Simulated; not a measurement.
# BW: which structure is lowest, part 2 of 4

Which of 2 starting structures gives the lowest energy for BW? Each is relaxed alike.

DFT PBE, scalar-relativistic, plane waves, PAW.

## (4) Full relaxation (candidate A)

The input, input.yaml:

```yaml
crystal:
  lattice:
    - [3.2912359626, 0.0, 0.0]
    - [-1.6456179813, 2.8502939534, 0.0]
    - [0.0, 0.0, 4.7538190657]
  atoms:
    - { symbol: B, position: [0.0, 0.0, 0.0] }
    - { symbol: B, position: [0.0, 0.0, 0.5] }
    - { symbol: W, position: [0.3333333333, 0.6666666667, 0.25] }
    - { symbol: W, position: [0.6666666667, 0.3333333333, 0.75] }
basis:
  ecutwfc: 420
kpoints:
  mp_grid: { grid: [18, 18, 10] }
hamiltonian:
  xc: pbe
scf:
  occupations: { method: gaussian, width: 0.1 }
output:
  forces: true
  stress: true
  eigenvalues: true
relax:
  adjacent_minimum: "off"
  f_tol: 0.01
  max_steps: 80
  cell: { stress_tol: 0.05 }
```

The run is started by

```sh
> dft run input.yaml --threads 1 --pin off --max-ram 2560MiB --backend cpu --events-out ev --progress --plain --runs-dir out
```

Log:

```text
Warning: RAYON_NUM_THREADS=1 ignored (pool sized by the plan → 1); use --threads N
Engine: dft, aarch64-unknown-linux-gnu
Pseudopotentials: kind: paw
Pseudopotential: B, paw, valence charge 3, recommended cutoff 420 eV (normal), B.paw
Pseudopotential: W, paw, valence charge 14, recommended cutoff 420 eV (normal), W.paw
Functional definition: PBE
  parameter kappa = 0.804
  parameter beta = 0.06672455060314922
  exchange = pbe_x(kappa = kappa, mu = beta*pi^2/3)
  correlation = pbe_c(beta = beta)
Crystal: 4 atoms, lattice volume = 44.596 Å³
Basis set: ecut = 420 eV, 915 PW (Γ), exchange–correlation on 48×48×64 points (8 copies of the dense FFT grid, shifted against one another)
Bands: 21, of which v1, the nominal top of the filled ones, is band 17 counted from 1 (16 counted from 0)
Symmetry: 24 space group operations
Space group: P63/mmc (ITA 194), of the structure as read, at distance tolerance 3.5e-5 Å
k-points: 222 of 3240
Non-local potential: B, projectors of the file, l = 0: 2, l = 1: 2, l = 2: 1
Non-local potential: W, projectors of the file, l = 0: 3, l = 1: 2, l = 2: 2, l = 3: 1
PAW form: soft (Blöchl's): semilocal exchange-correlation on the pseudo side does not see the compensation charge
PAW one-centre angular grid: B, 110 points (default); XC on 64 Gauss nodes
PAW one-centre angular grid: W, 590 points (default); XC on 64 Gauss nodes
Initial density: superposition of atomic densities (neutral atoms: chi_scale 0, normalization atom), corrected by the library's trained network
Initial wavefunctions: pseudopotential atomic-orbital guess
Functional: x = pbe(κ = 0.804, μ = 0.2195149727645171), c = pbe(β = 0.06672455060314922)
SCF iter   1: F=—  HF=-21081.902531 eV  |F-HF|=—  |Δ(HF+E_count)|=         —  Δρ=7.65e-3  dr2=2.68e-2  ethr=1.77e-3  ⟨swp⟩=5.1  Hψ=21736  notcnv=0
preconditioner: auto → Kerker (q_TF=auto, 2.608 Å⁻¹)  [metal: Δε(μ)=0.022 eV  Ē_g=6.799 eV  σ=0.100 eV  W_gap=0.12  n_scr=20 (ndim 8)  ℏωp=23.6 eV  f_vac=0.000  D(μ)=2.33/eV (n_scr^D=22)]
SCF iter   2: F=—  HF=-21081.897271 eV  |F-HF|=—  |Δ(HF+E_count)|=   5.26e-3  Δρ=4.01e-3  dr2=6.69e-3  ethr=7.89e-5  ⟨swp⟩=1.0  Hψ=6452  notcnv=0
SCF iter   3: F=—  HF=-21081.895669 eV  |F-HF|=—  |Δ(HF+E_count)|=   1.60e-3  Δρ=5.22e-4  dr2=8.86e-5  ethr=1.97e-5  ⟨swp⟩=2.0  Hψ=6630  notcnv=0
SCF iter   4: F=—  HF=-21081.895644 eV  |F-HF|=—  |Δ(HF+E_count)|=   2.49e-5  Δρ=7.66e-5  dr2=2.37e-6  ethr=2.61e-7  ⟨swp⟩=2.1  Hψ=6653  notcnv=0
iter 5 did not close the SCF: its close was put off for the readings that it lacked (scf_convergence_deferred on its scf_iter line)
SCF iter   5: F=-21081.895644 eV  HF=-21081.895644 eV  |F-HF|=1.16e-8  |Δ(HF+E_count)|=   1.22e-7  Δρ=1.19e-5  dr2=5.21e-8  ethr=6.98e-9  ⟨swp⟩=2.0  Hψ=6737  notcnv=0
SCF iter   6: F=-21081.895644 eV  HF=-21081.895644 eV  |F-HF|=9.46e-11  |Δ(HF+E_count)|=   6.01e-9  Δρ=2.33e-6  dr2=1.88e-9  ethr=1.53e-10  ⟨swp⟩=2.9  Hψ=17320  notcnv=0
SCF 1 converged in 6 iterations: F = -21081.895644 eV  dr2 = 1.88e-9
relax step   1: F+E_penalty+E_count = -21081.89564400 eV  Δ(F+E_penalty+E_count) = +0.000e0 eV  max|allowed force component| = 1.850e-16 eV/Å  Δτ_max = 0.0000 Å  P = +1.597 GPa  Ω = 44.596 Å³  (6 SCF iters, dr2 threshold 1.00e-7 eV, accepted)
Crystal: 4 atoms, lattice volume = 44.926 Å³
Initial density: handed on by an earlier stage of this run
Initial wavefunctions: those handed on with the density
iter 1 solved again at ethr=4.65e-6 eV; its pass at ethr=3.10e-3 eV (dr2=1.58e-3 eV) is discarded
SCF iter   1: F=—  HF=-21081.898207 eV  |F-HF|=—  |Δ(HF+E_count)|=         —  Δρ=1.56e-3  dr2=1.63e-3  ethr=4.65e-6  ⟨swp⟩=1.4  Hψ=24717  notcnv=0
preconditioner: auto → Kerker (q_TF=auto, 2.604 Å⁻¹)  [metal: Δε(μ)=0.012 eV  Ē_g=6.711 eV  σ=0.100 eV  W_gap=0.07  n_scr=20 (ndim 8)  ℏωp=23.5 eV  f_vac=0.000  D(μ)=2.41/eV (n_scr^D=22)]
SCF iter   2: F=—  HF=-21081.897854 eV  |F-HF|=—  |Δ(HF+E_count)|=   3.53e-4  Δρ=7.60e-4  dr2=3.82e-4  ethr=4.65e-6  ⟨swp⟩=2.0  Hψ=5874  notcnv=0
SCF iter   3: F=—  HF=-21081.897726 eV  |F-HF|=—  |Δ(HF+E_count)|=   1.28e-4  Δρ=1.13e-4  dr2=7.51e-6  ethr=1.12e-6  ⟨swp⟩=2.0  Hψ=6636  notcnv=0
iter 4 did not close the SCF: its close was put off for the readings that it lacked (scf_convergence_deferred on its scf_iter line)
SCF iter   4: F=-21081.897724 eV  HF=-21081.897724 eV  |F-HF|=1.65e-7  |Δ(HF+E_count)|=   2.14e-6  Δρ=2.48e-5  dr2=3.03e-7  ethr=2.21e-8  ⟨swp⟩=2.0  Hψ=6640  notcnv=0
iter 5 did not close the SCF: its close was put off for the readings that it lacked (scf_convergence_deferred on its scf_iter line)
SCF iter   5: F=-21081.897724 eV  HF=-21081.897724 eV  |F-HF|=4.25e-9  |Δ(HF+E_count)|=   5.38e-8  Δρ=4.62e-6  dr2=1.13e-8  ethr=8.90e-10  ⟨swp⟩=2.0  Hψ=6601  notcnv=0
SCF iter   6: F=-21081.897724 eV  HF=-21081.897724 eV  |F-HF|=1.46e-11  |Δ(HF+E_count)|=   1.11e-9  Δρ=6.13e-7  dr2=1.18e-10  ethr=3.32e-11  ⟨swp⟩=1.8  Hψ=13629  notcnv=0
SCF 2 converged in 6 iterations: F = -21081.897724 eV  dr2 = 1.18e-10
relax step   2: F+E_penalty+E_count = -21081.89772416 eV  Δ(F+E_penalty+E_count) = -2.080e-3 eV  max|allowed force component| = 7.401e-17 eV/Å  Δτ_max = 0.0000 Å  P = -0.615 GPa  Ω = 44.926 Å³  energy of the carried Pulay correction = -3.293e-4 eV  (6 SCF iters, dr2 threshold 4.00e-7 eV, accepted)
Crystal: 4 atoms, lattice volume = 44.826 Å³
iter 1 solved again at ethr=1.24e-7 eV; its pass at ethr=3.10e-3 eV (dr2=4.22e-5 eV) is discarded
SCF iter   1: F=—  HF=-21081.898346 eV  |F-HF|=—  |Δ(HF+E_count)|=         —  Δρ=3.44e-4  dr2=2.02e-5  ethr=1.24e-7  ⟨swp⟩=3.0  Hψ=27453  notcnv=0
preconditioner: auto → Kerker (q_TF=auto, 2.605 Å⁻¹)  [metal: Δε(μ)=0.003 eV  Ē_g=6.734 eV  σ=0.100 eV  W_gap=0.02  n_scr=20 (ndim 8)  ℏωp=23.5 eV  f_vac=0.000  D(μ)=2.35/eV (n_scr^D=22)]
SCF iter   2: F=—  HF=-21081.898330 eV  |F-HF|=—  |Δ(HF+E_count)|=   1.60e-5  Δρ=1.94e-4  dr2=6.91e-6  ethr=5.96e-8  ⟨swp⟩=1.0  Hψ=4662  notcnv=0
iter 3 did not close the SCF: its close was put off for the readings that it lacked (scf_convergence_deferred on its scf_iter line)
SCF iter   3: F=-21081.898331 eV  HF=-21081.898331 eV  |F-HF|=1.53e-8  |Δ(HF+E_count)|=   3.56e-7  Δρ=2.04e-5  dr2=1.31e-7  ethr=2.03e-8  ⟨swp⟩=2.8  Hψ=7503  notcnv=0
iter 4 did not close the SCF: its close was put off for the readings that it lacked (scf_convergence_deferred on its scf_iter line)
SCF iter   4: F=-21081.898331 eV  HF=-21081.898331 eV  |F-HF|=2.36e-10  |Δ(HF+E_count)|=   5.80e-9  Δρ=3.19e-6  dr2=2.66e-9  ethr=3.86e-10  ⟨swp⟩=2.1  Hψ=6843  notcnv=0
iter 5 did not close the SCF: its close was put off for the readings that it lacked (scf_convergence_deferred on its scf_iter line)
SCF iter   5: F=-21081.898331 eV  HF=-21081.898331 eV  |F-HF|=2.91e-11  |Δ(HF+E_count)|=  4.55e-10  Δρ=6.43e-7  dr2=1.81e-10  ethr=7.83e-12  ⟨swp⟩=1.8  Hψ=6624  notcnv=0
SCF iter   6: F=-21081.898331 eV  HF=-21081.898331 eV  |F-HF|=0.00e0  |Δ(HF+E_count)|=  7.28e-12  Δρ=8.89e-8  dr2=2.94e-12  ethr=1.00e-12  ⟨swp⟩=1.0  Hψ=11101  notcnv=0
SCF 3 converged in 6 iterations: F = -21081.898331 eV  dr2 = 2.94e-12
relax step   3: F+E_penalty+E_count = -21081.89833074 eV  Δ(F+E_penalty+E_count) = -6.066e-4 eV  max|allowed force component| = 2.220e-16 eV/Å  Δτ_max = 0.0000 Å  P = +0.082 GPa  Ω = 44.826 Å³  energy of the carried Pulay correction = -2.287e-4 eV  (6 SCF iters, dr2 threshold 4.00e-7 eV, accepted)
Crystal: 4 atoms, lattice volume = 44.838 Å³
iter 1 solved again at ethr=1.40e-9 eV; its pass at ethr=3.10e-3 eV (dr2=4.77e-7 eV) is discarded
SCF iter   1: F=—  HF=-21081.898341 eV  |F-HF|=—  |Δ(HF+E_count)|=         —  Δρ=3.27e-5  dr2=2.48e-7  ethr=1.40e-9  ⟨swp⟩=3.0  Hψ=26445  notcnv=0
preconditioner: auto → Kerker (q_TF=auto, 2.605 Å⁻¹)  [metal: Δε(μ)=0.003 eV  Ē_g=6.732 eV  σ=0.100 eV  W_gap=0.02  n_scr=20 (ndim 8)  ℏωp=23.5 eV  f_vac=0.000  D(μ)=2.36/eV (n_scr^D=22)]
SCF iter   2: F=—  HF=-21081.898325 eV  |F-HF|=—  |Δ(HF+E_count)|=   1.58e-5  Δρ=1.85e-5  dr2=7.97e-8  ethr=7.28e-10  ⟨swp⟩=1.0  Hψ=4710  notcnv=0
iter 3 did not close the SCF: its close was put off for the readings that it lacked (scf_convergence_deferred on its scf_iter line)
SCF iter   3: F=-21081.898325 eV  HF=-21081.898325 eV  |F-HF|=2.98e-10  |Δ(HF+E_count)|=   5.71e-9  Δρ=2.19e-6  dr2=1.79e-9  ethr=2.34e-10  ⟨swp⟩=2.4  Hψ=6678  notcnv=0
iter 4 did not close the SCF: its close was put off for the readings that it lacked (scf_convergence_deferred on its scf_iter line)
SCF iter   4: F=-21081.898325 eV  HF=-21081.898325 eV  |F-HF|=1.82e-11  |Δ(HF+E_count)|=  6.91e-11  Δρ=4.69e-7  dr2=7.52e-11  ethr=5.26e-12  ⟨swp⟩=2.5  Hψ=6732  notcnv=0
iter 5 did not close the SCF: its close was put off for the readings that it lacked (scf_convergence_deferred on its scf_iter line)
SCF iter   5: F=-21081.898325 eV  HF=-21081.898325 eV  |F-HF|=7.28e-12  |Δ(HF+E_count)|=  3.64e-12  Δρ=9.33e-8  dr2=3.15e-12  ethr=1.00e-12  ⟨swp⟩=1.0  Hψ=4666  notcnv=0
SCF iter   6: F=-21081.898325 eV  HF=-21081.898325 eV  |F-HF|=1.09e-11  |Δ(HF+E_count)|=  1.82e-11  Δρ=1.43e-8  dr2=6.51e-14  ethr=1.00e-12  ⟨swp⟩=1.0  Hψ=10212  notcnv=0
SCF 4 converged in 6 iterations: F = -21081.898325 eV  dr2 = 6.51e-14
relax step   4: F+E_penalty+E_count = -21081.89832496 eV  Δ(F+E_penalty+E_count) = +5.786e-6 eV  max|allowed force component| = 7.401e-17 eV/Å  Δτ_max = 0.0000 Å  P = -0.000 GPa  Ω = 44.838 Å³  energy of the carried Pulay correction = -2.406e-4 eV  (6 SCF iters, dr2 threshold 3.52e-8 eV, accepted)
Initial wavefunctions: pseudopotential atomic-orbital guess (no wavefunctions were taken with the density)
iter 1 solved again at ethr=2.84e-9 eV; its pass at ethr=3.10e-3 eV (dr2=9.66e-7 eV) is discarded
SCF iter   1: F=—  HF=-21081.898604 eV  |F-HF|=—  |Δ(HF+E_count)|=         —  Δρ=9.74e-5  dr2=1.46e-7  ethr=2.84e-9  ⟨swp⟩=4.1  Hψ=37337  notcnv=0
preconditioner: auto → Kerker (q_TF=auto, 2.605 Å⁻¹)  [metal: Δε(μ)=0.003 eV  Ē_g=6.733 eV  σ=0.100 eV  W_gap=0.02  n_scr=20 (ndim 8)  ℏωp=23.5 eV  f_vac=0.000  D(μ)=2.36/eV (n_scr^D=22)]
SCF iter   2: F=—  HF=-21081.898594 eV  |F-HF|=—  |Δ(HF+E_count)|=   1.01e-5  Δρ=4.99e-5  dr2=3.91e-8  ethr=4.28e-10  ⟨swp⟩=1.0  Hψ=4662  notcnv=0
SCF iter   3: F=—  HF=-21081.898596 eV  |F-HF|=—  |Δ(HF+E_count)|=   2.03e-6  Δρ=9.22e-7  dr2=9.44e-11  ethr=1.15e-10  ⟨swp⟩=2.0  Hψ=6713  notcnv=0
iter 4 did not close the SCF: its close was put off for the readings that it lacked (scf_convergence_deferred on its scf_iter line)
SCF iter   4: F=-21081.898596 eV  HF=-21081.898596 eV  |F-HF|=1.46e-11  |Δ(HF+E_count)|=  1.06e-10  Δρ=1.95e-7  dr2=4.51e-12  ethr=1.00e-12  ⟨swp⟩=1.0  Hψ=4662  notcnv=0
iter 5 did not close the SCF: its close was put off for the readings that it lacked (scf_convergence_deferred on its scf_iter line)
SCF iter   5: F=-21081.898596 eV  HF=-21081.898596 eV  |F-HF|=0.00e0  |Δ(HF+E_count)|=  1.46e-11  Δρ=2.19e-8  dr2=1.38e-13  ethr=1.00e-12  ⟨swp⟩=1.0  Hψ=4662  notcnv=0
iter 6 did not close the SCF: its close was put off for the readings that it lacked (scf_convergence_deferred on its scf_iter line)
SCF iter   6: F=-21081.898596 eV  HF=-21081.898596 eV  |F-HF|=3.64e-12  |Δ(HF+E_count)|=  7.28e-12  Δρ=5.93e-9  dr2=1.59e-14  ethr=1.00e-12  ⟨swp⟩=1.0  Hψ=4662  notcnv=0
iter 7 did not close the SCF: its close was put off for the readings that it lacked (scf_convergence_deferred on its scf_iter line)
SCF iter   7: F=-21081.898596 eV  HF=-21081.898596 eV  |F-HF|=1.46e-11  |Δ(HF+E_count)|=  3.64e-12  Δρ=1.33e-9  dr2=8.13e-16  ethr=1.00e-12  ⟨swp⟩=1.0  Hψ=4662  notcnv=0
SCF iter   8: F=-21081.898596 eV  HF=-21081.898596 eV  |F-HF|=1.46e-11  |Δ(HF+E_count)|=    0.00e0  Δρ=5.31e-10  dr2=1.91e-16  ethr=1.00e-12  ⟨swp⟩=1.8  Hψ=10586  notcnv=0
SCF 5 converged in 8 iterations: F = -21081.898596 eV  dr2 = 1.91e-16
relax step   5: F+E_penalty+E_count = -21081.89859577 eV  Δ(F+E_penalty+E_count) = -2.708e-4 eV  max|allowed force component| = 3.701e-17 eV/Å  Δτ_max = 0.0000 Å  P = +0.003 GPa  Ω = 44.838 Å³  stress off target by 8.56e-3 GPa  SCF on the basis re-selected at this cell (its energy is not comparable with the rows above)  (8 SCF iters)
basis re-selected at this cell: Δ(F+E_penalty+E_count) = -2.708e-4 eV, ΔP = +0.003 GPa vs the last step (what re-selecting the basis moved, of the pressure what is left beyond the Pulay correction that the steps carried, after the strain that the cell walked since its last selection, with what the two solves' SCF thresholds leave and, on support functions, any second-order correction that the steps lacked; it is no measure of the basis error at this ecutwfc). This SCF's stress stands 8.56e-3 GPa from its target on what of the cell is left free (relax.cell.stress_tol is 5.00e-2 GPa) and its largest allowed force component is 3.70e-17 eV/Å (relax.f_tol is 1.00e-2 eV/Å): within both
SCF converged after 8 iterations
Free energy (F): -21081.898596 eV
Harris-Foulkes:  -21081.898596 eV  (|F-HF|=1.46e-11)
Internal energy: -21081.886809 eV  (E = F + TS)
E sigma→0 (E₀):  -21081.892702 eV
Entropy (-TS):   -0.011787 eV (-2.947 meV/atom)
Fermi energy:    19.725139 eV
--- Per-component energies (eV) ---
  E_band       = -186.748514
  E_kinetic    = 1000.773548
  E_local      = -1419.640502  (includes V_loc(G=0)·N_el)
  E_nonlocal   = 23.843110
  E_hartree    = 509.949777
  E_xc         = -599.577318
  E_vxc        = -555.748929  (∫ρ·V_xc dr)
  E_paw        = -17282.415448  (= ΣΔE_a)
  E_vpaw       = -255.875153  (= ΣTr[D̂ρ^β])
  E_aug_tail   = -0.000141  (compensation charges beyond the density's cutoff)
  E_ewald      = -3314.819834
  E_smearing   = -0.011787  (= −TS)
  E_closure    = 0.000000  (closes the sum)
  Σ components = -21081.898596   (vs F -21081.898596, Δ=0.00e0)
--- Forces (eV/Å), atoms counted from 1 ---
  atom   1  B     -0.00000000     0.00000000     0.00000000
  atom   2  B     -0.00000000    -0.00000000     0.00000000
  atom   3  W      0.00000000    -0.00000000     0.00000000
  atom   4  W     -0.00000000     0.00000000    -0.00000000
  max |Σ_I F_I| component: 2.62e-31 eV/Å
--- Stress (GPa, compression-positive) ---
        0.008368      -0.000000       0.000000
        0.000000       0.008368      -0.000000
        0.000000      -0.000000      -0.008559
  P = ⅓ Tr σ = 0.0027 GPa (0.027 kbar)
--- Band table (eV; the first three rows and the last of 222) ---
  k-point 0: bands = ["-54.9143", "-54.8663", "-19.4802", "-19.1512", "-19.1512", "-19.0387", "-19.0387", "-18.8790", "6.8644", "11.3506", "14.2528", "14.8648", "14.8648", "17.9752", "17.9752", "18.0200", "18.0200", "18.1053", "18.1053", "18.4546", "21.6701"]
  k-point 1: bands = ["-54.9131", "-54.8675", "-19.4662", "-19.1485", "-19.1485", "-19.0414", "-19.0414", "-18.8944", "6.9457", "11.1638", "14.3901", "14.8531", "14.8531", "17.2610", "17.2610", "18.1628", "18.1628", "18.3544", "18.8819", "18.8819", "21.8297"]
  k-point 2: bands = ["-54.9097", "-54.8709", "-19.4254", "-19.1405", "-19.1405", "-19.0494", "-19.0494", "-18.9391", "7.1854", "10.6858", "14.7417", "14.8405", "14.8405", "16.5780", "16.5780", "18.0592", "18.5624", "18.5624", "19.7222", "19.7222", "22.2833"]
  k-point 221: bands = ["-54.8794", "-54.8794", "-19.4028", "-19.4028", "-19.2674", "-19.2674", "-18.9873", "-18.9873", "11.0671", "11.0671", "13.1064", "13.1064", "16.0572", "16.0572", "16.8054", "16.8054", "19.8931", "19.8931", "20.0351", "20.0351", "24.1443"]
--- Relaxed structure (4 steps of the walk, 4 accepted, 1 SCFs on fresh bases) ---
  F+E_penalty+E_count = -21081.89859577 eV   max|allowed force component| = 3.701e-17 eV/Å   (the final SCF, on the basis selected at the relaxed cell)
  cell:  # Å, volume = 44.8382 Å³
    - [3.312849795733028, 2.3832767096833864e-34, 1.4299660258100319e-33]
    - [-1.656424897866514, 2.86901208202689, -5.629268735271885e-20]
    - [2.0654246107292362e-33, -9.388689544626964e-20, 4.717526374083402]
  atoms:
    - { symbol: B, position: [-1.1580044961453443e-33, -1.2071013217517782e-34, -3.152739463965775e-37] }
    - { symbol: B, position: [-1.1480348027870789e-33, -9.930576275746685e-35, 0.5] }
    - { symbol: W, position: [0.33333333333333337, 0.6666666666666669, 0.25] }
    - { symbol: W, position: [0.6666666666666667, 0.3333333333333333, 0.75] }
```

Run time: 59 s. Hardware: 1 thread of an Arm CPU, shared host; peak memory 0.45 GiB.

The steps of the relaxation:

| step | energy from step 1 (eV/cell) | largest force component (eV/Å) | pressure (GPa) | volume (Å³) |
| --- | --- | --- | --- | --- |
| 1 | 0.0000 | 0.0000 | 1.60 | 44.60 |
| 2 | -0.0021 | 0.0000 | -0.61 | 44.93 |
| 3 | -0.0027 | 0.0000 | 0.08 | 44.83 |
| 4 | -0.0027 | 0.0000 | 0.00 | 44.84 |
| 5 | -0.0030 | 0.0000 | 0.00 | 44.84 |

Step 1 is the start. Step 5 repeats the geometry before it on a plane-wave basis chosen anew for that cell, so its energy need not be comparable with the rows above.

|  | before | after | change |
| --- | --- | --- | --- |
| a (Å) | 3.291 | 3.313 | +0.7 % |
| b (Å) | 3.291 | 3.313 | +0.7 % |
| c (Å) | 4.754 | 4.718 | -0.8 % |
| volume (Å³/atom) | 11.15 | 11.21 | +0.5 % |
| shortest distance (Å) | 2.241 | 2.247 | +0.3 % |
| space group (0.01 Å) | P6_3/mmc | P6_3/mmc | same |

Forces and stress were held to the start's 24 operations: a distortion of lower symmetry was not tested.

## (5) Candidate B: CuAu (L1_0) type (P4/mmm, No. 123)

It takes space group P4/mmm (No. 123, tetragonal). Conventional cell: a = 2.531 Å, b = 2.531 Å, c = 3.317 Å, α = 90.00°, β = 90.00°, γ = 90.00°. B (site symmetry 4/mmm) has 8 W at 2.44 Å as nearest neighbours. W (site symmetry 4/mmm) is surrounded by 8 B at 2.44 Å and 4 W at 2.53 Å.

```
CELL_PARAMETERS angstrom
2.53103 0.00000 0.00000
0.00000 2.53103 0.00000
0.00000 0.00000 3.31745
ATOMIC_POSITIONS crystal
B 0.50000 0.50000 0.50000
W 0.00000 0.00000 0.00000
```

## (6) Probe: one point at the start (candidate B)

The input, input.yaml:

```yaml
crystal:
  lattice:
    - [2.5310278017, 0.0, 0.0]
    - [0.0, 2.5310278017, 0.0]
    - [0.0, 0.0, 3.3174542973]
  atoms:
    - { symbol: B, position: [0.5, 0.5, 0.5] }
    - { symbol: W, position: [0.0, 0.0, 0.0] }
basis:
  ecutwfc: 420
kpoints:
  mp_grid: { grid: [8, 8, 6] }
hamiltonian:
  xc: pbe
scf:
  occupations: { method: gaussian, width: 0.1 }
  lower_state_search: "off"
output:
  forces: true
  stress: true
  eigenvalues: true
```

The run is started by

```sh
> dft run input.yaml --threads 1 --pin off --max-ram 2560MiB --backend cpu --events-out ev --progress --plain --runs-dir out
```

Log, shortened:

```text
Warning: RAYON_NUM_THREADS=1 ignored (pool sized by the plan → 1); use --threads N
[...]
Pseudopotentials: kind: paw
Pseudopotential: B, paw, valence charge 3, recommended cutoff 420 eV (normal), B.paw
Pseudopotential: W, paw, valence charge 14, recommended cutoff 420 eV (normal), W.paw
Functional definition: PBE
[...]
Crystal: 2 atoms, lattice volume = 21.252 Å³
[...]
  atom   1  B      0.00000000     0.00000000     0.00000000
  atom   2  W      0.00000000     0.00000000     0.00000000
[...]
--- Stress (GPa, compression-positive) ---
       43.910632       0.000000       0.000000
        0.000000      43.910632       0.000000
        0.000000       0.000000     -15.652695
  P = ⅓ Tr σ = 24.0562 GPa (240.562 kbar)
--- Band table (eV; the first three rows and the last of 60) ---
  k-point 0: bands = ["-53.2980", "-17.7080", "-16.7302", "-16.7302", "7.7669", "15.4891", "15.7665", "19.7087", "23.6449", "23.6449", "25.2712", "25.2712", "26.1517"]
[...]
```

Wall time 1.2 s (1 thread of an Arm CPU, shared host); peak memory 0.27 GiB.

Read-out: pressure 24.1 GPa, largest force 0.00 eV/Å, gap on this mesh none (metal). Stress or forces are large, so a loose relaxation on a coarse mesh comes first.

(Continued in part 3 of 4.)
